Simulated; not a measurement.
**C2H6BN: rigid torsion scan from a Python script**

The task is a rigid torsion scan, for C2H6BN.

Computed with an electronic-structure code, driven from Python. Level of theory: PBE0+D3(BJ)/def2-SVP.

## Step 1: The system

Bond lengths: B1–C2 1.505 Å, C2–C3 1.487 Å, C2–N4 1.343 Å, B1–H5 1.228 Å, B1–H6 1.218 Å, C3–H7 1.064 Å, C3–H8 1.165 Å, C3–H9 1.162 Å, N4–H10 1.002 Å. Angles: B1–C2–C3 118.7°, B1–C2–N4 121.5°, C3–C2–N4 119.8°, C2–B1–H5 122.7°, C2–B1–H6 123.5°, H5–B1–H6 113.9°, C2–C3–H7 112.2°, C2–C3–H8 108.5°, C2–C3–H9 111.0°, H7–C3–H8 109.2°, H7–C3–H9 110.8°, H8–C3–H9 104.9°, C2–N4–H10 117.6°.

No structure file is read: the coordinates are typed or built in the script.

## Step 2: The code

The input, c2h6bn.py:

```python
"""Energy of C2H6BN as one group turns about a bond."""

import dft as az
from ase import Atoms

BASIS_SET = "def2-SVP"
XC = "PBE0"
VDW = "d3bj"
FORCE_TOL = 0.02

atoms = Atoms(["B", "C", "C", "N", "H", "H", "H", "H", "H", "H"], positions=[
    [-0.8301, 1.0082, -0.4656],
    [0.2389, -0.0278, -0.243],
    [0.1705, -0.8722, 0.9785],
    [1.2428, -0.2002, -1.1186],
    [-0.8712, 1.7127, -1.4707],
    [-1.7362, 1.2182, 0.3205],
    [-0.6236, -1.5787, 0.9348],
    [1.1819, -1.4391, 1.0941],
    [0.0862, -0.2157, 1.9334],
    [1.2239, 0.3435, -1.9604],
])

# start the scan from a relaxed geometry
first = (
    az.Crystal.molecule_from_ase(atoms).calculation()
    .basis(gaussian=BASIS_SET)
    .functional(XC, dispersion=VDW)
    .relax(force_tolerance=FORCE_TOL, max_steps=80)
)
atoms.positions = first.run().report["positions_ang"]

start = atoms.get_dihedral(0, 1, 2, 6)
energies = {}
for turn in range(0, 121, 20):
    turned = atoms.copy()
    turned.set_dihedral(0, 1, 2, 6, start + turn, indices=[2, 6, 7, 8])
    base = (
        az.Crystal.molecule_from_ase(turned).calculation()
        .basis(gaussian=BASIS_SET)
        .functional(XC, dispersion=VDW)
    )
    energies[round((start + turn) % 360)] = base.run().report["free_energy_ev"]
floor = min(energies.values())
print("dihedral B0-C1-C2-H6 (deg)   E - E(min) (kcal/mol)")
for angle, e in sorted(energies.items()):
    print(f"{angle:8d} {23.060548 * (e - floor):14.3f}  " + "#" * int(30 * (e - floor) / max(max(energies.values()) - floor, 1e-9)))
```

## Step 3: What the engine is handed

The package turns the script's settings into the engine's input (first run):

```yaml
crystal:
  periodic: [false, false, false]
  atoms:
    - { symbol: B, position_ang: [-0.8301, 1.0082, -0.4656] }
    - { symbol: C, position_ang: [0.2389, -0.0278, -0.243] }
    - { symbol: C, position_ang: [0.1705, -0.8722, 0.9785] }
    - { symbol: "N", position_ang: [1.2428, -0.2002, -1.1186] }
    - { symbol: H, position_ang: [-0.8712, 1.7127, -1.4707] }
    - { symbol: H, position_ang: [-1.7362, 1.2182, 0.3205] }
    - { symbol: H, position_ang: [-0.6236, -1.5787, 0.9348] }
    - { symbol: H, position_ang: [1.1819, -1.4391, 1.0941] }
    - { symbol: H, position_ang: [0.0862, -0.2157, 1.9334] }
    - { symbol: H, position_ang: [1.2239, 0.3435, -1.9604] }
basis:
  gaussian:
    orbitals: def2-SVP
hamiltonian:
  xc: pbe0
  dispersion: d3bj
relax:
  f_tol: 0.02
  max_steps: 80
```

## Step 4: The run

Started as:

```sh
$ python c2h6bn.py
```

Log:

```text
dihedral B0-C1-C2-H6 (deg)   E - E(min) (kcal/mol)
      61          0.000
      81          0.466  #######
     101          1.334  ######################
     121          1.785  ##############################
     141          1.427  #######################
     161          0.646  ##########
     181          0.234  ###
```

It took 33 s on 1 thread of Arm Neoverse V2, shared host; peak memory 0.24 GiB.

## Step 5: Path of the relaxation of run 0

Relaxation path:

```
step  E - E(step 1) (eV)  largest force component (eV/Å)
   1              0.0000                          3.5595
   2             -0.4012                          1.0393
   3             -0.3820                          1.7302
   4             -0.4557                          0.4459
   5             -0.4615                          0.0725
   6             -0.4627                          0.0550
   7             -0.4629                          0.0418
   8             -0.4631                          0.0147
```

Step 1 is the start. Step 3 was tried and not accepted.

Before: Bond lengths: B1–C2 1.505 Å, C2–C3 1.487 Å, C2–N4 1.343 Å, B1–H5 1.228 Å, B1–H6 1.218 Å, C3–H7 1.064 Å, C3–H8 1.165 Å, C3–H9 1.162 Å, N4–H10 1.002 Å. Angles: B1–C2–C3 118.7°, B1–C2–N4 121.5°, C3–C2–N4 119.8°, C2–B1–H5 122.7°, C2–B1–H6 123.5°, H5–B1–H6 113.9°, C2–C3–H7 112.2°, C2–C3–H8 108.5°, C2–C3–H9 111.0°, H7–C3–H8 109.2°, H7–C3–H9 110.8°, H8–C3–H9 104.9°, C2–N4–H10 117.6°.

After: Bond lengths: B1–C2 1.575 Å, C2–C3 1.502 Å, C2–N4 1.286 Å, B1–H5 1.210 Å, B1–H6 1.209 Å, C3–H7 1.103 Å, C3–H8 1.098 Å, C3–H9 1.102 Å, N4–H10 1.027 Å. Angles: B1–C2–C3 120.6°, B1–C2–N4 120.9°, C3–C2–N4 118.4°, C2–B1–H5 118.3°, C2–B1–H6 122.0°, H5–B1–H6 119.6°, C2–C3–H7 110.5°, C2–C3–H8 110.5°, C2–C3–H9 110.6°, H7–C3–H8 109.3°, H7–C3–H9 106.3°, H8–C3–H9 109.5°, C2–N4–H10 109.3°.

Run 0 is this relaxation; the runs after it count from 1.

## Step 6: The runs side by side

From the records of these 7 runs:

```tsv
run	turn (°)	energy from run 1 (eV)	SCF cycles	CPU time (s)
1	0	0.0000	16	1.6
2	20	0.0202	16	1.7
3	40	0.0579	16	1.5
4	60	0.0774	16	1.7
5	80	0.0619	16	1.5
6	100	0.0280	16	1.5
7	120	0.0102	16	1.6
```

## Step 7: Summary of results

```
              quantity     value
         runs compared         7
       range of energy  0.077 eV
lowest point, turn (°)         0
```

The lowest point lies at a turn of 0°, the highest 0.077 eV (7.5 kJ/mol) above it at 60°. The grid can miss the true lowest and highest points, and the rest of the molecule is held rigid. Run 0: The relaxation took 6 moves; the largest shift is 0.197 Å, of atom 10 (H). The scan is rigid and the energies are electronic, in a modest basis. With rigid groups the curve can differ much from the relaxed path, the start wasn't checked as a minimum of this torsion, and equivalent turns needn't return to the same energy.
